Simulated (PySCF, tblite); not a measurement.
# C₂H₇B₂Cl₃Ge: geometry, infrared bands and NMR shifts

Wanted: the infrared bands and NMR shifts of C₂H₇B₂Cl₃Ge (`C[B](C)[Ge@H]([Cl])[B](Cl)Cl`), by calculation.

Programs: tblite 0.8.0 and PySCF 2.14.0, with density-fitted response routines of our own. Each step states its level of theory. These are calculated values for one molecule in the gas phase, unless marked as measured. Atoms count from 0, in the outputs and in this text.

## Step 1: The starting structure

15 atoms, charge 0, multiplicity 1; geometry from: force field or distance geometry start.

Bonds of the start (Å): C0–B1 1.58, B1–C2 1.57, B1–Ge3 2.01, Ge3–Cl4 2.18, Ge3–B5 2.00, B5–Cl6 1.86, B5–Cl7 1.84, C0–H8 1.11, C0–H9 1.11, C0–H10 1.12, C2–H11 1.10, C2–H12 1.12, C2–H13 1.11, Ge3–H14 1.56.

## Step 2: Optimising the geometry with GFN2-xTB

The job: settings as JSON, then the geometry in Å.

```
{"job": {"kind": "relax", "xc": "GFN2-xTB", "basis": "xTB"}, "charge": 0, "multiplicity": 1}
C     -1.118400    -1.629400    -0.447300
B     -0.712200    -0.200500     0.104900
C     -1.535200     1.033000    -0.405600
Ge     1.057500     0.016000     1.039100
Cl     0.770100     1.132000     2.886800
B      2.475000     0.807700    -0.133700
Cl     3.525700    -0.381900    -1.093900
Cl     2.830500     2.606900    -0.247700
H     -0.332800    -2.073400    -1.100500
H     -2.056500    -1.555700    -1.036700
H     -1.333400    -2.295800     0.425600
H     -1.133100     1.330300    -1.383900
H     -1.424800     1.858700     0.336200
H     -2.601700     0.742600    -0.450800
H      1.584900    -1.382600     1.485500
```

Started as:

```sh
> OMP_NUM_THREADS=1 python probes_run.py task.json out
```

This one command runs all jobs of the session in turn.

What it wrote:

```text
step      E/eV     max force
  0    -706.50445    2.187
  1    -706.76417    1.667
  2    -706.98579    1.017
  3    -707.01018    0.623
  4    -707.03982    0.302
  5    -707.05630    0.295
  6    -707.06378    0.255
  7    -707.06984    0.177
  8    -707.07470    0.150
  9    -707.07924    0.144
 10    -707.08248    0.142
 11    -707.08483    0.124
 12    -707.08668    0.111
 13    -707.08841    0.108
 14    -707.09008    0.102
 15    -707.09156    0.097
 16    -707.09271    0.098
 17    -707.09370    0.133
 18    -707.09485    0.165
 19    -707.09621    0.156
 20    -707.09743    0.100
 21    -707.09824    0.064
 22    -707.09879    0.072
 23    -707.09937    0.093
 24    -707.10007    0.098
 25    -707.10084    0.075
 26    -707.10157    0.073
 27    -707.10217    0.060
 28    -707.10264    0.055
 29    -707.10300    0.043
 30    -707.10327    0.036
 31    -707.10348    0.032
 32    -707.10364    0.031
 33    -707.10381    0.034
 34    -707.10405    0.042
 35    -707.10439    0.052
 36    -707.10479    0.055
 37    -707.10514    0.051
 38    -707.10542    0.053
 39    -707.10569    0.053
 40    -707.10601    0.053
 41    -707.10633    0.048
 42    -707.10658    0.041
 43    -707.10679    0.043
 44    -707.10701    0.041
 45    -707.10724    0.046
 46    -707.10743    0.035
 47    -707.10755    0.027
 48    -707.10765    0.034
 49    -707.10780    0.045
 50    -707.10801    0.061
 51    -707.10828    0.066
 52    -707.10850    0.045
 53    -707.10863    0.020
 54    -707.10870    0.021
 55    -707.10876    0.032
 56    -707.10886    0.039
 57    -707.10901    0.043
 58    -707.10918    0.037
 59    -707.10932    0.030
 60    -707.10942    0.023
 61    -707.10951    0.024
 62    -707.10963    0.032
 63    -707.10977    0.035
 64    -707.10992    0.028
 65    -707.11007    0.029
 66    -707.11025    0.039
 67    -707.11043    0.036
 68    -707.11057    0.026
 69    -707.11066    0.024
 70    -707.11075    0.026
 71    -707.11089    0.043
 72    -707.11115    0.054
 73    -707.11150    0.054
 74    -707.11180    0.039
 75    -707.11200    0.037
 76    -707.11212    0.051
 77    -707.11232    0.038
 78    -707.11253    0.035
 79    -707.11269    0.038
 80    -707.11283    0.032
 81    -707.11301    0.033
 82    -707.11330    0.039
 83    -707.11366    0.038
 84    -707.11389    0.024
 85    -707.11397    0.019
 86    -707.11397    0.033
 87    -707.11405    0.015
 88    -707.11407    0.013
 89    -707.11414    0.017
 90    -707.11421    0.021
 91    -707.11428    0.022
 92    -707.11432    0.021
 93    -707.11436    0.020
 94    -707.11445    0.022
 95    -707.11460    0.027
 96    -707.11476    0.028
 97    -707.11488    0.025
 98    -707.11498    0.023
 99    -707.11507    0.024
100    -707.11518    0.027
101    -707.11537    0.032
102    -707.11562    0.031
103    -707.11586    0.034
104    -707.11612    0.041
105    -707.11638    0.062
106    -707.11666    0.059
107    -707.11708    0.034
108    -707.11771    0.027
109    -707.11793    0.026
110    -707.11805    0.024
111    -707.11812    0.020
112    -707.11823    0.020
113    -707.11836    0.028
114    -707.11847    0.024
115    -707.11855    0.028
116    -707.11864    0.025
117    -707.11880    0.026
118    -707.11910    0.036
119    -707.11930    0.028
120    -707.11944    0.027
121    -707.11951    0.024
122    -707.11956    0.018
123    -707.11961    0.017
124    -707.11965    0.012
125    -707.11967    0.010
```

Along the way: (not every step is listed)

```csv
step,energy from step 0 (eV),largest force (eV/Å)
0,0.0000,2.1869
1,-0.2597,1.6669
2,-0.4813,1.0170
3,-0.5057,0.6226
4,-0.5354,0.3021
5,-0.5518,0.2949
6,-0.5593,0.2548
7,-0.5654,0.1766
8,-0.5702,0.1502
19,-0.5918,0.1560
30,-0.5988,0.0358
41,-0.6019,0.0478
52,-0.6041,0.0447
63,-0.6053,0.0346
74,-0.6073,0.0391
85,-0.6095,0.0191
96,-0.6103,0.0285
107,-0.6126,0.0340
118,-0.6146,0.0359
120,-0.6150,0.0275
121,-0.6151,0.0241
122,-0.6151,0.0177
123,-0.6152,0.0168
124,-0.6152,0.0122
125,-0.6152,0.0099
```

Distances of close pairs at the start and the end, largest changes first:

```csv
bond,before (Å),after (Å),change (Å)
B5–Cl6,1.855,1.707,-0.148
B5–Cl7,1.838,1.708,-0.129
Ge3–B5,2.003,2.062,+0.059
B1–Ge3,2.013,2.058,+0.045
Ge3–H14,1.560,1.528,-0.032
Ge3–Cl4,2.178,2.149,-0.028
C0–H10,1.119,1.093,-0.027
C0–H8,1.114,1.089,-0.025
```

The final coordinates are the input of the step that follows.

## Step 3: Vibrational analysis with GFN2-xTB

The job: settings as JSON, then the geometry in Å.

```
{"job": {"kind": "ir", "xc": "GFN2-xTB", "basis": "xTB"}, "charge": 0, "multiplicity": 1}
C     -1.156013    -1.669524    -0.522313
B     -0.721196    -0.250978    -0.029856
C     -1.602481     1.022269    -0.235325
Ge     1.089334    -0.011661     0.919283
Cl     0.861850     1.370275     2.549607
B      2.645845     0.730751    -0.211044
Cl     3.798878    -0.300466    -0.933052
Cl     2.730466     2.403352    -0.547977
H     -0.319749    -2.305154    -0.810013
H     -1.883077    -1.664365    -1.331591
H     -1.633357    -2.174683     0.320647
H     -1.036669     1.782615    -0.778287
H     -1.829515     1.482179     0.727939
H     -2.540336     0.864604    -0.762575
H      1.591609    -1.271227     1.622646
```

What it wrote:

```text
mode    cm-1     km/mol
  1       5.1      0.22
  2      17.6      0.02
  3      39.1      0.36
  4      61.1      1.43
  5      69.2      2.21
  6      80.9      2.31
  7      87.7      2.73
  8     141.2      0.26
  9     179.8      6.42
 10     230.6      2.73
 11     237.8      1.37
 12     295.0      3.62
 13     337.7      6.35
 14     354.3      8.64
 15     354.9     19.25
 16     433.9      0.33
 17     637.7     95.50
 18     653.2    155.18
 19     662.4      1.36
 20     756.9     52.78
 21     765.5     36.81
 22     803.2     10.92
 23     842.7     74.83
 24     877.3      3.17
 25    1062.0    157.81
 26    1151.3    100.40
 27    1370.5     76.27
 28    1377.8     20.91
 29    1457.8      3.12
 30    1461.9      8.05
 31    1469.9      3.56
 32    1478.3      1.98
 33    1817.9    434.79
 34    2972.2     10.53
 35    2976.5     11.62
 36    2997.9     21.52
 37    3014.0     18.96
 38    3028.2     11.51
 39    3035.3     55.71
```

Which atoms move in the most intense modes:

```csv
cm⁻¹,km/mol,atoms
638,95.5,H14 85 %
653,155.2,H14 95 %
843,74.8,"B1 22 %, H11 22 %, H10 13 %, C2 11 %"
1062,157.8,"B1 42 %, H13 14 %, H9 13 %, C0 11 %"
1151,100.4,"B1 68 %, C0 11 %, C2 11 %"
1370,76.3,"H12 19 %, H11 19 %, H10 14 %, H8 12 %"
1818,434.8,H14 99 %
3035,55.7,H13 86 %
```

## Step 4: NMR shieldings: PBE0/pcSseg-1

Same as in step 3 but for these lines:

```diff
@@ -1,2 +1,2 @@
-{"job": {"kind": "ir", "xc": "GFN2-xTB", "basis": "xTB"}, "charge": 0, "multiplicity": 1}
+{"job": {"kind": "nmr", "xc": "PBE0", "basis": "pcSseg-1"}, "charge": 0, "multiplicity": 1}
 C     -1.156013    -1.669524    -0.522313
```

Level: GIAO PBE0/pcSseg-1 NMR shielding, non-relativistic, gas phase.

What it wrote:

```text
coarse grid: 64392 points
cycle   1  E = -3586.5680175787  dE =  1.271e-01  |g| = 9.794e-01  |ddm| = 3.624e+00
cycle   2  E = -3586.5032464158  dE =  6.477e-02  |g| = 1.088e+00  |ddm| = 1.381e+00
cycle   3  E = -3586.6739144874  dE = -1.707e-01  |g| = 1.226e-01  |ddm| = 9.280e-01
cycle   4  E = -3586.6770966045  dE = -3.182e-03  |g| = 5.397e-02  |ddm| = 1.759e-01
cycle   5  E = -3586.6779001633  dE = -8.036e-04  |g| = 7.483e-03  |ddm| = 5.442e-02
cycle   6  E = -3586.6779133401  dE = -1.318e-05  |g| = 2.182e-03  |ddm| = 1.094e-02
cycle   7  E = -3586.6779143930  dE = -1.053e-06  |g| = 6.607e-04  |ddm| = 2.648e-03
final grid: 130712 points
cycle   8  E = -3586.6779539836  dE = -4.775e-08  |g| = 7.866e-04  |ddm| = 2.616e-03
cycle   9  E = -3586.6779538912  dE =  9.237e-08  |g| = 9.612e-04  |ddm| = 1.826e-03
cycle  10  E = -3586.6779541513  dE = -2.601e-07  |g| = 7.983e-05  |ddm| = 1.012e-03
cycle  11  E = -3586.6779541529  dE = -1.571e-09  |g| = 1.256e-05  |ddm| = 8.247e-05
cycle  12  E = -3586.6779541529  dE = -4.457e-11  |g| = 3.405e-06  |ddm| = 1.758e-05
converged SCF energy = -3586.6779541529

GIAO shielding tensors (ppm)
atom      isotropic    diamagn.    paramagn.     s11        s22        s33       span
  0 C      163.720     253.253     -89.533    136.967    171.432    182.760     45.792
  1 B       -7.028     188.640    -195.669    -74.566    -62.689    116.171    190.737
  2 C      163.866     253.375     -89.509    133.007    177.279    181.311     48.304
  3 Ge    1438.827    2755.739   -1316.912   1304.853   1398.023   1613.605    308.752
  4 Cl    1054.497    1148.944     -94.446   1017.722   1028.312   1117.457     99.735
  5 B       25.523     193.380    -167.857    -39.248     24.223     91.593    130.842
  6 Cl     569.170    1147.167    -577.997    206.255    605.164    896.092    689.837
  7 Cl     563.719    1147.440    -583.720    182.238    592.400    916.521    734.283
  8 H       29.856      31.135      -1.279     25.446     30.635     33.487      8.042
  9 H       29.966      30.156      -0.190     26.265     28.486     35.146      8.882
 10 H       30.540      29.237       1.303     26.748     28.905     35.967      9.219
 11 H       30.140      30.810      -0.671     25.131     31.207     34.082      8.951
 12 H       29.679      29.999      -0.319     24.320     31.276     33.443      9.122
 13 H       30.060      30.191      -0.131     26.237     28.431     35.512      9.274
 14 H       26.435      29.280      -2.845     19.598     22.738     36.969     17.371
```

Run time: 96 s. Hardware: 1 thread of Arm Neoverse N1, shared host; peak memory 0.98 GiB.

Shifts follow as δ = σ(reference) − σ, with reference shieldings (ppm) from runs at the same level and on the same kind of geometry: 1H TMS 31.72, 13C TMS 186.9, 11B BF3·OEt2 100.1, 73Ge GeMe4 1331, 35Cl HCl 950. The references are single molecules in the gas phase. Atoms listed in one row are averaged.

```csv
atoms,environment,σ (ppm),δ (ppm)
"C0, C2",methyl carbon bonded to B,163.8,23.1
H14,"hydrogen on a germanium bonded to 2 B, Cl",26.43,5.28
"H8, H9, H10, H11, H12, H13",hydrogen on a methyl carbon bonded to B,30.04,1.68
B1,"boron bonded to 2 C, Ge",-7.0,107.1
B5,"boron bonded to 2 Cl, Ge",25.5,74.5
Ge3,"germanium bonded to 2 B, Cl, H",1439,-108
"Cl6, Cl7",chlorine bonded to B,566,383
Cl4,chlorine bonded to Ge,1054,-105
```

The run also stored atomic charges by several schemes (e):

```csv
atoms,Mulliken,IAO,Hirshfeld,ESP fit
"C0, C2",-0.50,-0.57,-0.19,-0.60
B1,0.26,0.14,0.15,0.55
Ge3,0.20,0.52,0.21,0.03
Cl4,-0.35,-0.34,-0.19,-0.23
B5,0.24,-0.10,0.07,0.22
"Cl6, Cl7",-0.13,0.00,-0.04,-0.09
```

Mayer bond orders: C0–B1 1.09, B1–C2 1.07, B1–Ge3 0.90, Ge3–Cl4 0.94, Ge3–B5 0.89, B5–Cl6 1.19, B5–Cl7 1.19.

Orbitals, density, ELF and potential are computed afterwards from the orbital file.

Frontier orbitals at PBE0/pcSseg-1, with the share of their density that lies nearest to each atom:

```csv
orbital,energy (eV),lies on
HOMO,-7.60,Cl4 24 %; B1 19 %; Ge3 17 %
LUMO,-2.43,B5 37 %; B1 21 %; Ge3 9 %
```

ELF in a plane through or near 5 of the atoms.

Ten even steps from '0' (0.00) to '9' (1.00):
```
0000000000000000000000000000
0000000000000000000000000000
0000000000000000000000000000
0000001100000000000000000000
0000245652000265211210000000
0002578874000598647983000000
0015788884000388159997000000
0025787762000056259997000000
0014678852111158866751000000
0000146227744622540000000000
0000022558855721663221000000
0013468646633438857996100000
0025788742111015526996100000
0036888751000038955763000000
0014788862000099994110000000
0002467752000099993000000000
0000123310000027740000000000
0000000000000000000000000000
0000000000000000000000000000
0000000000000000000000000000
```
The map spans 11.9 Å across and 9.5 Å up, centred on the molecule. Atoms in the plane (x, y in Å): C0 (1.7, -1.3), C2 (1.2, 1.4), B5 (-2.7, -0.2), H8 (1.1, -2.2), H13 (2.2, 1.5).

On the surface of density 0.002 e/bohr³ the electrostatic potential runs from -0.84 V near Cl4 to 1.52 V near B1.

## Step 5: Summary of results

| quantity | value |
| --- | --- |
| strongest single infrared mode (GFN2-xTB) | 1818 cm⁻¹, 435 km/mol |
| zero-point energy (GFN2-xTB) | 56.6 kcal/mol |
| 13C shifts against TMS (PBE0/pcSseg-1, means over atoms taken as alike) | 23.1 ppm |
| 1H shifts against TMS (PBE0/pcSseg-1, means over atoms taken as alike) | 5.28, 1.68 ppm |
| 11B shifts against BF3·OEt2 (PBE0/pcSseg-1) | 107.1, 74.5 ppm |
| 73Ge shifts against GeMe4 (PBE0/pcSseg-1) | -108 ppm |
| 35Cl shifts against HCl (PBE0/pcSseg-1, means over atoms taken as alike) | 383, -105 ppm |
| surface potential, least and greatest | -0.84 V and 1.52 V |

**Reading.** Over 125 steps the energy fell by 0.615 eV; of the close pairs, B5–Cl6 changed most, 1.855 to 1.707 Å. No mode is imaginary among the 39: a minimum at this level. The strongest single mode, at 1818 cm⁻¹, moves mainly H14. GFN2-xTB is a fitted tight-binding method: band positions and strengths are rough. Its intensities can rank the bands wrongly. At PBE0/pcSseg-1: The widest tensor belongs to Cl6, Cl7: span 712 ppm, with a paramagnetic part of -581 ppm. At PBE0/pcSseg-1, counted by nearest atom on the grid, the HOMO lies on Cl4 24 %; B1 19 %, the LUMO on B5 37 %; B1 21 %. Spin-orbit coupling is left out, which matters for shieldings and couplings at and beside the heavy atoms.
